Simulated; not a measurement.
# Pt: a trial structure relaxed

Where does Pt go from the start given, lonsdaleite type (P6_3/mmc, No. 194)?

Method: DFT PBE, scalar-relativistic, plane waves, PAW.

## 1. The starting structure

Symmetry: P6_3/mmc, No. 194, hexagonal system. The conventional cell has a = 3.558 Å, b = 3.558 Å, c = 5.870 Å, α = 90.00°, β = 90.00°, γ = 120.00°. Around Pt (site symmetry 3m) lie 4 Pt at 2.18 to 2.20 Å.

Structure file:

```
Pt
1.0
     3.55786    0.00000    0.00000
    -1.77893    3.08120    0.00000
     0.00000    0.00000    5.87047
Pt
4
Cartesian
  0.0000 2.0541 2.5683
  1.7789 1.0271 5.5036
  1.7789 1.0271 3.3021
  0.0000 2.0541 0.3669
```

## 2. Probe: one point at the start

input.yaml reads:

```yaml
crystal:
  lattice:
    - [3.5578603427, 0.0, 0.0]
    - [-1.7789301714, 3.0811974399, 0.0]
    - [0.0, 0.0, 5.8704695655]
  atoms:
    - { symbol: Pt, position: [0.3333333333, 0.6666666667, 0.4375] }
    - { symbol: Pt, position: [0.6666666667, 0.3333333333, 0.9375] }
    - { symbol: Pt, position: [0.6666666667, 0.3333333333, 0.5625] }
    - { symbol: Pt, position: [0.3333333333, 0.6666666667, 0.0625] }
basis:
  ecutwfc: 420
kpoints:
  mp_grid: { grid: [6, 6, 4] }
hamiltonian:
  xc: pbe
scf:
  occupations: { method: gaussian, width: 0.1 }
  lower_state_search: "off"
output:
  forces: true
  stress: true
  eigenvalues: true
```

Log, cut to the lines that bear on the results:

```text
[...]
SCF converged after 7 iterations
Free energy (F): -50079.127790 eV
[...]
E sigma→0 (E₀):  -50079.114794 eV
Entropy (-TS):   -0.025993 eV (-6.498 meV/atom)
Fermi energy:    22.499982 eV
[...]
--- Forces (eV/Å), atoms counted from 1 ---
  atom   1  Pt    -0.00000000    -0.00000000    -0.90776136
  atom   2  Pt     0.00000000     0.00000000    -0.90776136
  atom   3  Pt     0.00000000     0.00000000     0.90776136
  atom   4  Pt    -0.00000000    -0.00000000     0.90776136
[...]
--- Stress (GPa, compression-positive) ---
      135.991852       0.000000       0.000000
        0.000000     135.991852       0.000000
        0.000000       0.000000     124.759586
  P = ⅓ Tr σ = 132.2478 GPa (1322.478 kbar)
--- Band table (eV; the first three rows and the last of 21) ---
[...]
```

It took 3.3 s on 1 thread of an x86-64 CPU, shared host; peak memory 0.44 GiB.

The probe gives pressure 132.2 GPa, largest force 0.91 eV/Å, gap on this mesh none (metal). With stress or forces this large, a rough relaxation on a coarse mesh goes ahead of the careful one.

## 3. A loose first relaxation

Changes to input.yaml since step 2:

```diff
@@ -23 +23,6 @@
   eigenvalues: true
+relax:
+  adjacent_minimum: "off"
+  f_tol: 0.04
+  max_steps: 70
+  cell: { stress_tol: 0.4 }
```

Log:

```text
Warning: RAYON_NUM_THREADS=1 ignored (pool sized by the plan → 1); use --threads N
Engine: dft, x86_64-unknown-linux-gnu
Pseudopotentials: kind: paw
Pseudopotential: Pt, paw, valence charge 18, recommended cutoff 420 eV (normal), Pt.paw
Functional definition: PBE
  parameter kappa = 0.804
  parameter beta = 0.06672455060314922
  exchange = pbe_x(kappa = kappa, mu = beta*pi^2/3)
  correlation = pbe_c(beta = beta)
Crystal: 4 atoms, lattice volume = 64.355 Å³
Basis set: ecut = 420 eV, 1273 PW (Γ), exchange–correlation on 48×48×80 points (8 copies of the dense FFT grid, shifted against one another)
Bands: 44, of which v1, the nominal top of the filled ones, is band 36 counted from 1 (35 counted from 0)
Symmetry: 24 space group operations
Space group: P63/mmc (ITA 194), of the structure as read, at distance tolerance 4.0e-5 Å
k-points: 21 of 144
Non-local potential: Pt, projectors of the file, l = 0: 3, l = 1: 2, l = 2: 2, l = 3: 1
PAW form: soft (Blöchl's): semilocal exchange-correlation on the pseudo side does not see the compensation charge
PAW one-centre angular grid: Pt, 590 points (default); XC on 64 Gauss nodes
Initial density: superposition of atomic densities (neutral atoms: chi_scale 0, normalization atom), corrected by the library's trained network
Initial wavefunctions: pseudopotential atomic-orbital guess
Functional: x = pbe(κ = 0.804, μ = 0.2195149727645171), c = pbe(β = 0.06672455060314922)
SCF iter   1: F=—  HF=-50079.133242 eV  |F-HF|=—  |Δ(HF+E_count)|=         —  Δρ=1.09e-2  dr2=3.10e-2  ethr=1.77e-3  ⟨swp⟩=5.9  Hψ=3434  notcnv=0  defer=4
preconditioner: auto → LDOS  [metal: Δε(μ)=0.016 eV  Ē_g=10.023 eV  σ=0.100 eV  W_gap=0.09  n_scr=22 (ndim 8)  ℏωp=29.3 eV  f_vac=0.011  D(μ)=4.88/eV (n_scr^D=54)  β→1.0]
SCF iter   2: F=—  HF=-50079.130503 eV  |F-HF|=—  |Δ(HF+E_count)|=   2.74e-3  Δρ=5.02e-3  dr2=8.63e-3  ethr=4.30e-5  ⟨swp⟩=2.2  Hψ=1880  notcnv=0  defer=39
preconditioner: auto → Kerker (q_TF=auto, 2.780 Å⁻¹)  [metal: Δε(μ)=0.065 eV  Ē_g=10.019 eV  σ=0.100 eV  W_gap=0.35  n_scr=22 (ndim 8)  ℏωp=29.3 eV  f_vac=0.007  D(μ)=5.36/eV (n_scr^D=66)  β→0.5]
SCF iter   3: F=—  HF=-50079.127292 eV  |F-HF|=—  |Δ(HF+E_count)|=   3.21e-3  Δρ=1.18e-3  dr2=4.09e-4  ethr=1.20e-5  ⟨swp⟩=2.6  Hψ=1670  notcnv=0  defer=39
SCF iter   4: F=—  HF=-50079.127789 eV  |F-HF|=—  |Δ(HF+E_count)|=   4.96e-4  Δρ=2.26e-4  dr2=2.33e-5  ethr=5.68e-7  ⟨swp⟩=2.0  Hψ=1293  notcnv=0  defer=39
SCF iter   5: F=—  HF=-50079.127790 eV  |F-HF|=—  |Δ(HF+E_count)|=   1.06e-6  Δρ=5.08e-5  dr2=2.12e-6  ethr=3.23e-8  ⟨swp⟩=2.0  Hψ=1282  notcnv=0  defer=39
SCF iter   6: F=—  HF=-50079.127790 eV  |F-HF|=—  |Δ(HF+E_count)|=   5.72e-7  Δρ=1.45e-5  dr2=1.50e-7  ethr=2.94e-9  ⟨swp⟩=2.0  Hψ=1284  notcnv=0  defer=39
SCF iter   7: F=-50079.127790 eV  HF=-50079.127790 eV  |F-HF|=3.34e-9  |Δ(HF+E_count)|=   4.77e-8  Δρ=4.03e-6  dr2=1.31e-8  ethr=1.39e-10  ⟨swp⟩=8.5  Hψ=3484  notcnv=0
SCF 1 converged in 7 iterations: F = -50079.127790 eV  dr2 = 1.31e-8
relax step   1: F+E_penalty+E_count = -50079.12779029 eV  Δ(F+E_penalty+E_count) = +0.000e0 eV  max|allowed force component| = 9.078e-1 eV/Å  Δτ_max = 0.0000 Å  P = +132.248 GPa  Ω = 64.355 Å³  (7 SCF iters, dr2 threshold 1.00e-7 eV, accepted)
[... from here on, the SCF cycles and remarks between the steps are left out ...]
relax step   2: F+E_penalty+E_count = -50084.72913597 eV  Δ(F+E_penalty+E_count) = -5.601e0 eV  max|allowed force component| = 1.092e-1 eV/Å  Δτ_max = 0.0067 Å  P = +60.620 GPa  Ω = 74.048 Å³  energy of the carried Pulay correction = -6.522e-3 eV  (6 SCF iters, dr2 threshold 4.00e-7 eV, accepted)
relax step   3: F+E_penalty+E_count = -50087.08473033 eV  Δ(F+E_penalty+E_count) = -2.356e0 eV  max|allowed force component| = 9.856e-2 eV/Å  Δτ_max = 0.0086 Å  P = +24.014 GPa  Ω = 83.339 Å³  energy of the carried Pulay correction = -1.198e-2 eV  (6 SCF iters, dr2 threshold 4.00e-7 eV, accepted)
relax step   4: F+E_penalty+E_count = -50087.75547150 eV  Δ(F+E_penalty+E_count) = -6.707e-1 eV  max|allowed force component| = 8.723e-2 eV/Å  Δτ_max = 0.0198 Å  P = +5.621 GPa  Ω = 90.817 Å³  energy of the carried Pulay correction = -1.590e-2 eV  (6 SCF iters, dr2 threshold 4.00e-7 eV, accepted)
relax step   5: F+E_penalty+E_count = -50087.80605195 eV  Δ(F+E_penalty+E_count) = -5.058e-2 eV  max|allowed force component| = 4.313e-3 eV/Å  Δτ_max = 0.0010 Å  P = +0.811 GPa  Ω = 93.408 Å³  energy of the carried Pulay correction = -1.718e-2 eV  (5 SCF iters, dr2 threshold 4.00e-7 eV, accepted)
relax step   6: F+E_penalty+E_count = -50087.80855115 eV  Δ(F+E_penalty+E_count) = -2.499e-3 eV  max|allowed force component| = 5.841e-2 eV/Å  Δτ_max = 0.0221 Å  P = -0.051 GPa  Ω = 94.071 Å³  energy of the carried Pulay correction = -1.750e-2 eV  (5 SCF iters, dr2 threshold 4.00e-7 eV, accepted)
relax step   7: F+E_penalty+E_count = -50087.80936995 eV  Δ(F+E_penalty+E_count) = -8.188e-4 eV  max|allowed force component| = 1.587e-2 eV/Å  Δτ_max = 0.0086 Å  P = +0.005 GPa  Ω = 94.014 Å³  energy of the carried Pulay correction = -1.747e-2 eV  (5 SCF iters, dr2 threshold 2.13e-7 eV, accepted)
relax step   8: F+E_penalty+E_count = -50087.94134652 eV  Δ(F+E_penalty+E_count) = -1.320e-1 eV  max|allowed force component| = 1.567e-2 eV/Å  Δτ_max = 0.0000 Å  P = +2.815 GPa  Ω = 94.014 Å³  stress off target by 3.27e0 GPa  SCF on the basis re-selected at this cell (its energy is not comparable with the rows above)  (6 SCF iters)
relax step   9: F+E_penalty+E_count = -50087.95962154 eV  Δ(F+E_penalty+E_count) = -1.828e-2 eV  max|allowed force component| = 5.058e-3 eV/Å  Δτ_max = 0.0054 Å  P = +0.463 GPa  Ω = 95.755 Å³  energy of the carried Pulay correction = -6.278e-4 eV  (5 SCF iters, dr2 threshold 4.00e-7 eV, accepted)
relax step  10: F+E_penalty+E_count = -50087.96107369 eV  Δ(F+E_penalty+E_count) = -1.452e-3 eV  max|allowed force component| = 1.232e-2 eV/Å  Δτ_max = 0.0056 Å  P = -0.012 GPa  Ω = 96.087 Å³  energy of the carried Pulay correction = -7.539e-4 eV  (5 SCF iters, dr2 threshold 4.00e-7 eV, accepted)
relax step  11: F+E_penalty+E_count = -50087.96472089 eV  Δ(F+E_penalty+E_count) = -3.647e-3 eV  max|allowed force component| = 3.458e-2 eV/Å  Δτ_max = 0.0173 Å  P = -0.557 GPa  Ω = 96.299 Å³  energy of the carried Pulay correction = -8.319e-4 eV  (7 SCF iters, accepted)
relax step  12: F+E_penalty+E_count = -50087.97791392 eV  Δ(F+E_penalty+E_count) = -1.319e-2 eV  max|allowed force component| = 5.016e-3 eV/Å  Δτ_max = 0.0291 Å  P = -1.408 GPa  Ω = 96.291 Å³  energy of the carried Pulay correction = -8.199e-4 eV  (6 SCF iters, dr2 threshold 4.00e-7 eV, accepted)
relax step  13: F+E_penalty+E_count = -50088.02185683 eV  Δ(F+E_penalty+E_count) = -4.394e-2 eV  max|allowed force component| = 1.164e-1 eV/Å  Δτ_max = 0.0454 Å  P = -3.169 GPa  Ω = 95.770 Å³  energy of the carried Pulay correction = -6.031e-4 eV  (6 SCF iters, dr2 threshold 4.00e-7 eV, accepted)
relax step  14: F+E_penalty+E_count = -50088.13120709 eV  Δ(F+E_penalty+E_count) = -1.094e-1 eV  max|allowed force component| = 5.695e-1 eV/Å  Δτ_max = 0.0474 Å  P = -4.984 GPa  Ω = 93.638 Å³  energy of the carried Pulay correction = +1.764e-4 eV  (7 SCF iters, dr2 threshold 4.00e-7 eV, accepted)
relax step  15: F+E_penalty+E_count = -50088.25759598 eV  Δ(F+E_penalty+E_count) = -1.264e-1 eV  max|allowed force component| = 4.882e-1 eV/Å  Δτ_max = 0.0083 Å  P = -2.478 GPa  Ω = 90.417 Å³  energy of the carried Pulay correction = +1.151e-3 eV  (6 SCF iters, dr2 threshold 4.00e-7 eV, accepted)
relax step  16: F+E_penalty+E_count = -50088.49837215 eV  Δ(F+E_penalty+E_count) = -2.408e-1 eV  max|allowed force component| = 8.665e-1 eV/Å  Δτ_max = 0.0526 Å  P = -3.086 GPa  Ω = 84.964 Å³  energy of the carried Pulay correction = +2.388e-3 eV  (7 SCF iters, dr2 threshold 4.00e-7 eV, accepted)
relax step  17: F+E_penalty+E_count = -50088.83758308 eV  Δ(F+E_penalty+E_count) = -3.392e-1 eV  max|allowed force component| = 7.591e-3 eV/Å  Δτ_max = 0.0139 Å  P = -1.356 GPa  Ω = 78.897 Å³  energy of the carried Pulay correction = +3.274e-3 eV  (6 SCF iters, dr2 threshold 4.00e-7 eV, accepted)
relax step  18: F+E_penalty+E_count = -50089.39585661 eV  Δ(F+E_penalty+E_count) = -5.583e-1 eV  max|allowed force component| = 3.096e-1 eV/Å  Δτ_max = 0.0276 Å  P = -1.624 GPa  Ω = 73.133 Å³  energy of the carried Pulay correction = +3.783e-3 eV  (6 SCF iters, dr2 threshold 4.00e-7 eV, accepted)
relax step  19: F+E_penalty+E_count = -50090.15932124 eV  Δ(F+E_penalty+E_count) = -7.635e-1 eV  max|allowed force component| = 1.797e-1 eV/Å  Δτ_max = 0.0308 Å  P = -0.725 GPa  Ω = 67.192 Å³  energy of the carried Pulay correction = +4.082e-3 eV  (6 SCF iters, dr2 threshold 4.00e-7 eV, accepted)
relax step  20: F+E_penalty+E_count = -50090.50736988 eV  Δ(F+E_penalty+E_count) = -3.480e-1 eV  max|allowed force component| = 3.426e-1 eV/Å  Δτ_max = 0.0301 Å  P = +6.216 GPa  Ω = 61.453 Å³  energy of the carried Pulay correction = +4.238e-3 eV  (6 SCF iters, dr2 threshold 4.00e-7 eV, accepted)
relax step  21: F+E_penalty+E_count = -50090.39036367 eV  Δ(F+E_penalty+E_count) = +1.170e-1 eV  max|allowed force component| = 7.425e-2 eV/Å  Δτ_max = 0.0027 Å  P = -15.126 GPa  Ω = 65.187 Å³  energy of the carried Pulay correction = +4.168e-3 eV  (6 SCF iters, dr2 threshold 4.00e-7 eV, rejected (line search))
relax step  22: F+E_penalty+E_count = -50090.52870265 eV  Δ(F+E_penalty+E_count) = -2.133e-2 eV  max|allowed force component| = 1.612e-1 eV/Å  Δτ_max = 0.0085 Å  P = -0.285 GPa  Ω = 62.941 Å³  energy of the carried Pulay correction = +4.211e-3 eV  (7 SCF iters, accepted)
relax step  23: F+E_penalty+E_count = -50090.53209763 eV  Δ(F+E_penalty+E_count) = -3.395e-3 eV  max|allowed force component| = 4.567e-3 eV/Å  Δτ_max = 0.0034 Å  P = -0.070 GPa  Ω = 62.626 Å³  energy of the carried Pulay correction = +4.218e-3 eV  (6 SCF iters, dr2 threshold 4.00e-7 eV, accepted)
relax step  24: F+E_penalty+E_count = -50091.33947560 eV  Δ(F+E_penalty+E_count) = -8.074e-1 eV  max|allowed force component| = 1.572e-1 eV/Å  Δτ_max = 0.0000 Å  P = +13.726 GPa  Ω = 62.626 Å³  stress off target by 4.05e1 GPa  SCF on the basis re-selected at this cell (its energy is not comparable with the rows above)  (7 SCF iters)
relax step  25: F+E_penalty+E_count = -50091.65542098 eV  Δ(F+E_penalty+E_count) = -3.159e-1 eV  max|allowed force component| = 1.566e-1 eV/Å  Δτ_max = 0.0060 Å  P = +8.773 GPa  Ω = 63.087 Å³  energy of the carried Pulay correction = -4.925e-4 eV  (6 SCF iters, dr2 threshold 4.00e-7 eV, accepted)
relax step  26: F+E_penalty+E_count = -50091.92498148 eV  Δ(F+E_penalty+E_count) = -2.696e-1 eV  max|allowed force component| = 3.345e-2 eV/Å  Δτ_max = 0.0058 Å  P = +4.373 GPa  Ω = 63.597 Å³  energy of the carried Pulay correction = -1.101e-3 eV  (6 SCF iters, dr2 threshold 4.00e-7 eV, accepted)
relax step  27: F+E_penalty+E_count = -50092.01189582 eV  Δ(F+E_penalty+E_count) = -8.691e-2 eV  max|allowed force component| = 5.450e-2 eV/Å  Δτ_max = 0.0061 Å  P = +2.397 GPa  Ω = 64.066 Å³  energy of the carried Pulay correction = -1.692e-3 eV  (6 SCF iters, dr2 threshold 4.00e-7 eV, accepted)
relax step  28: F+E_penalty+E_count = -50092.01392194 eV  Δ(F+E_penalty+E_count) = -2.026e-3 eV  max|allowed force component| = 1.390e-3 eV/Å  Δτ_max = 0.0021 Å  P = -1.911 GPa  Ω = 65.214 Å³  energy of the carried Pulay correction = -2.228e-3 eV  (6 SCF iters, dr2 threshold 4.00e-7 eV, accepted)
relax step  29: F+E_penalty+E_count = -50092.01757125 eV  Δ(F+E_penalty+E_count) = -3.649e-3 eV  max|allowed force component| = 3.407e-3 eV/Å  Δτ_max = 0.0005 Å  P = +0.141 GPa  Ω = 64.649 Å³  energy of the carried Pulay correction = -1.963e-3 eV  (6 SCF iters, dr2 threshold 4.00e-7 eV, accepted)
relax step  30: F+E_penalty+E_count = -50092.01914097 eV  Δ(F+E_penalty+E_count) = -1.570e-3 eV  max|allowed force component| = 3.628e-3 eV/Å  Δτ_max = 0.0000 Å  P = +0.174 GPa  Ω = 64.649 Å³  stress off target by 2.59e-1 GPa  SCF on the basis re-selected at this cell (its energy is not comparable with the rows above)  (8 SCF iters)
basis re-selected at this cell: Δ(F+E_penalty+E_count) = -1.570e-3 eV, ΔP = +0.033 GPa vs the last step (what re-selecting the basis moved, of the pressure what is left beyond the Pulay correction that the steps carried, after the strain that the cell walked since its last selection, with what the two solves' SCF thresholds leave and, on support functions, any second-order correction that the steps lacked; it is no measure of the basis error at this ecutwfc). The dense FFT grid was sized anew with the basis: this SCF ran on 20×20×72 points, the steps before it on 20×20×64, so part of this shift can come from that change (see relax.cell in the input reference). This SCF's stress stands 2.59e-1 GPa from its target on what of the cell is left free (relax.cell.stress_tol is 4.00e-1 GPa) and its largest allowed force component is 3.63e-3 eV/Å (relax.f_tol is 4.00e-2 eV/Å): within both
SCF converged after 8 iterations
Free energy (F): -50092.019141 eV
Harris-Foulkes:  -50092.019141 eV  (|F-HF|=7.28e-12)
Internal energy: -50092.000835 eV  (E = F + TS)
E sigma→0 (E₀):  -50092.009988 eV
Entropy (-TS):   -0.018306 eV (-4.577 meV/atom)
Fermi energy:    21.362801 eV
--- Per-component energies (eV) ---
  E_band       = -648.049399
  E_kinetic    = 2548.355897
  E_local      = -6350.350346  (includes V_loc(G=0)·N_el)
  E_nonlocal   = 798.416764
  E_hartree    = 2360.136219
  E_xc         = -1046.563542
  E_vxc        = -1210.559626  (∫ρ·V_xc dr)
  E_paw        = -37815.777294  (= ΣΔE_a)
  E_vpaw       = -1154.185320  (= ΣTr[D̂ρ^β])
  E_aug_tail   = 0.000793  (compensation charges beyond the density's cutoff)
  E_ewald      = -10586.219326
  E_smearing   = -0.018306  (= −TS)
  E_closure    = -0.000000  (closes the sum)
  Σ components = -50092.019141   (vs F -50092.019141, Δ=0.00e0)
--- Forces (eV/Å), atoms counted from 1 ---
  atom   1  Pt     0.00000000    -0.00000000     0.00362804
  atom   2  Pt    -0.00000000     0.00000000     0.00362804
  atom   3  Pt    -0.00000000     0.00000000    -0.00362804
  atom   4  Pt     0.00000000    -0.00000000    -0.00362804
  max |Σ_I F_I| component: 2.78e-17 eV/Å
--- Stress (GPa, compression-positive) ---
        0.259122       0.000000       0.000000
        0.000000       0.259122       0.000000
        0.000000       0.000000       0.003895
  P = ⅓ Tr σ = 0.1740 GPa (1.740 kbar)
--- Band table (eV; the first three rows and the last of 21) ---
  k-point 0: bands = ["-77.0407", "-77.0287", "-77.0263", "-77.0142", "-31.5128", "-31.3224", "-31.2611", "-31.0657", "-31.0508", "-31.0508", "-31.0298", "-31.0298", "-31.0262", "-31.0262", "-31.0051", "-31.0051", "11.8198", "13.1790", "13.6202", "14.5588", "16.2114", "16.4552", "17.8886", "17.8886", "18.0214", "18.0268", "18.0268", "18.1270", "18.1270", "18.2965", "18.2965", "19.4714", "19.4714", "20.2237", "20.2237", "20.4367", "20.4367", "20.5113", "21.3611", "21.3611", "25.8128", "31.4243", "32.4183", "36.2757"]
[... 3 lines left out ...]
--- Relaxed structure (27 steps of the walk, 26 accepted, 3 SCFs on fresh bases) ---
  F+E_penalty+E_count = -50092.01914097 eV   max|allowed force component| = 3.628e-3 eV/Å   (the final SCF, on the basis selected at the relaxed cell)
  cell:  # Å, volume = 64.6491 Å³
    - [2.748693817890041, 2.2302174377607447e-11, 0.0]
    - [-1.3743469089643348, 2.3804386735068617, 0.0]
    - [0.0, 0.0, 9.880503895696581]
  atoms:
    - { symbol: Pt, position: [0.33333333333333326, 0.6666666666666665, 0.38115529712775004] }
    - { symbol: Pt, position: [0.6666666666666665, 0.33333333333333326, 0.8811552971277502] }
    - { symbol: Pt, position: [0.6666666666666665, 0.33333333333333326, 0.6188447028722499] }
    - { symbol: Pt, position: [0.33333333333333326, 0.6666666666666665, 0.11884470287224995] }
```

Wall time 2.3 min (1 thread of an x86-64 CPU, shared host); peak memory 0.5 GiB.

Step by step:

```
step  energy from step 1 (eV/cell)  largest force component (eV/Å)  pressure (GPa)  volume (Å³)
   1                        0.0000                          0.9078          132.25        64.35
   2                       -5.6013                          0.1092           60.62        74.05
   3                       -7.9569                          0.0986           24.01        83.34
   4                       -8.6277                          0.0872            5.62        90.82
   5                       -8.6783                          0.0043            0.81        93.41
   6                       -8.6808                          0.0584           -0.05        94.07
   7                       -8.6816                          0.0159            0.00        94.01
   8                       -8.8136                          0.0157            2.82        94.01
   9                       -8.8318                          0.0051            0.46        95.75
  10                       -8.8333                          0.0123           -0.01        96.09
  11                       -8.8369                          0.0346           -0.56        96.30
  12                       -8.8501                          0.0050           -1.41        96.29
  13                       -8.8941                          0.1164           -3.17        95.77
  14                       -9.0034                          0.5695           -4.98        93.64
  15                       -9.1298                          0.4882           -2.48        90.42
  16                       -9.3706                          0.8665           -3.09        84.96
  17                       -9.7098                          0.0076           -1.36        78.90
  18                      -10.2681                          0.3096           -1.62        73.13
  19                      -11.0315                          0.1797           -0.72        67.19
  20                      -11.3796                          0.3426            6.22        61.45
  21                      -11.2626                          0.0743          -15.13        65.19
  22                      -11.4009                          0.1612           -0.28        62.94
  23                      -11.4043                          0.0046           -0.07        62.63
  24                      -12.2117                          0.1572           13.73        62.63
  25                      -12.5276                          0.1566            8.77        63.09
  26                      -12.7972                          0.0334            4.37        63.60
  27                      -12.8841                          0.0545            2.40        64.07
  28                      -12.8861                          0.0014           -1.91        65.21
  29                      -12.8898                          0.0034            0.14        64.65
  30                      -12.8914                          0.0036            0.17        64.65
```

Step 1 is the start. Steps 8, 24, 30 each repeat the geometry before them on a plane-wave basis chosen anew, so the energy can jump there without any move. The walk judges its steps with a correction for the finite basis (Pulay term) that this column leaves out, so accepted steps can climb here and lower ones be refused.

|  | before | after | change |
| --- | --- | --- | --- |
| a (Å) | 3.558 | 2.749 | -22.7 % |
| b (Å) | 3.558 | 2.749 | -22.7 % |
| c (Å) | 5.870 | 9.881 | +68.3 % |
| volume (Å³/atom) | 16.09 | 16.16 | +0.5 % |
| shortest distance (Å) | 2.181 | 2.592 | +18.8 % |
| space group (0.01 Å) | P6_3/mmc | P6_3/mmc | same |

The run keeps the 24 symmetry operations of the start, so it could not have lowered the symmetry.

(Part 1 of 3 ends here.)
